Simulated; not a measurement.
# C2H6AlClO: the cost of one run

Computed with an electronic-structure code through its Python package. Level of theory: r2SCAN+D3(BJ)/def2-TZVP.

## (1) The structure

Bond lengths: C1–C2 1.461 Å, C2–Al3 1.985 Å, Al3–O4 1.843 Å, Al3–Cl5 2.216 Å, C1–H6 1.155 Å, C1–H7 1.135 Å, C1–H8 1.084 Å, C2–H9 1.086 Å, C2–H10 1.117 Å, O4–H11 1.070 Å. Angles (14 of 16 angles, heavy atoms first): C1–C2–Al3 111.6°, C2–Al3–O4 121.4°, C2–Al3–Cl5 120.1°, O4–Al3–Cl5 118.4°, C1–C2–H9 110.4°, C1–C2–H10 110.2°, Al3–C2–H9 107.2°, Al3–C2–H10 107.6°, C2–C1–H6 112.9°, C2–C1–H7 111.0°, C2–C1–H8 113.3°, Al3–O4–H11 101.9°, H9–C2–H10 109.7°, H6–C1–H7 104.0°.

The script holds or builds the structure itself.

## (2) The code

Contents of c2h6alclo.py:

```python
# -*- coding: utf-8 -*-
"""X-H bond energies of C2H6AlClO without relaxation."""

import dft as az


def single_point(molecule, charge=0, unpaired=0):
    calc = (
        molecule.calculation()
        .basis(gaussian="def2-TZVP")
        .functional("r2SCAN", dispersion="d3bj")
    )
    if charge:
        calc = calc.charge(charge)
    if unpaired:
        calc = calc.spin("collinear", total=unpaired)
    return calc.run().report["free_energy_ev"]

def without(molecule, index):
    rest = az.Crystal.molecule()
    for i, site in enumerate(molecule.cartesian_sites):
        if i != index:
            rest = rest.atom(site.symbol, site.position_ang)
    return rest

system = (
    az.Crystal.molecule()
    .atom("C", [-0.8878, -0.2442, -1.2136])
    .atom("C", [0.2189, -0.7639, -0.4147])
    .atom("Al", [0.8608, 0.575, 0.9028])
    .atom("O", [0.9234, 0.1944, 2.7047])
    .atom("Cl", [1.6598, 2.5216, 0.2092])
    .atom("H", [-0.6127, 0.7191, -1.7879])
    .atom("H", [-1.756, 0.0681, -0.5528])
    .atom("H", [-1.2456, -0.9459, -1.959])
    .atom("H", [1.0607, -1.0163, -1.052])
    .atom("H", [-0.1072, -1.6682, 0.1548])
    .atom("H", [-0.0488, 0.5034, 3.0291])
)

whole = single_point(system, 0)
hydrogen = single_point(az.Crystal.molecule().atom("H", (0, 0, 0)), 0, 1)
print(f"E(molecule) = {whole:.5f} eV, E(H) = {hydrogen:.5f} eV")
for index in [7, 9, 10]:
    radical = single_point(without(system, index), 0, 1)
    print(f"H{index}: homolysis {96.485332 * (radical + hydrogen - whole):.1f} kJ/mol")
```

## (3) The input behind the calls

The package turns the script's settings into the engine's input (first run):

```yaml
crystal:
  periodic: [false, false, false]
  atoms:
    - { symbol: C, position_ang: [-0.8878, -0.2442, -1.2136] }
    - { symbol: C, position_ang: [0.2189, -0.7639, -0.4147] }
    - { symbol: Al, position_ang: [0.8608, 0.575, 0.9028] }
    - { symbol: O, position_ang: [0.9234, 0.1944, 2.7047] }
    - { symbol: Cl, position_ang: [1.6598, 2.5216, 0.2092] }
    - { symbol: H, position_ang: [-0.6127, 0.7191, -1.7879] }
    - { symbol: H, position_ang: [-1.756, 0.0681, -0.5528] }
    - { symbol: H, position_ang: [-1.2456, -0.9459, -1.959] }
    - { symbol: H, position_ang: [1.0607, -1.0163, -1.052] }
    - { symbol: H, position_ang: [-0.1072, -1.6682, 0.1548] }
    - { symbol: H, position_ang: [-0.0488, 0.5034, 3.0291] }
basis:
  gaussian:
    orbitals: def2-TZVP
hamiltonian:
  xc: r2scan
  dispersion: d3bj
```

## (4) Launch

Run with:

```sh
> python c2h6alclo.py
```

What time and memory should one allow on 1 thread of Arm Neoverse V1, shared host?

About 2.1 min, with a peak of 0.6 GiB.
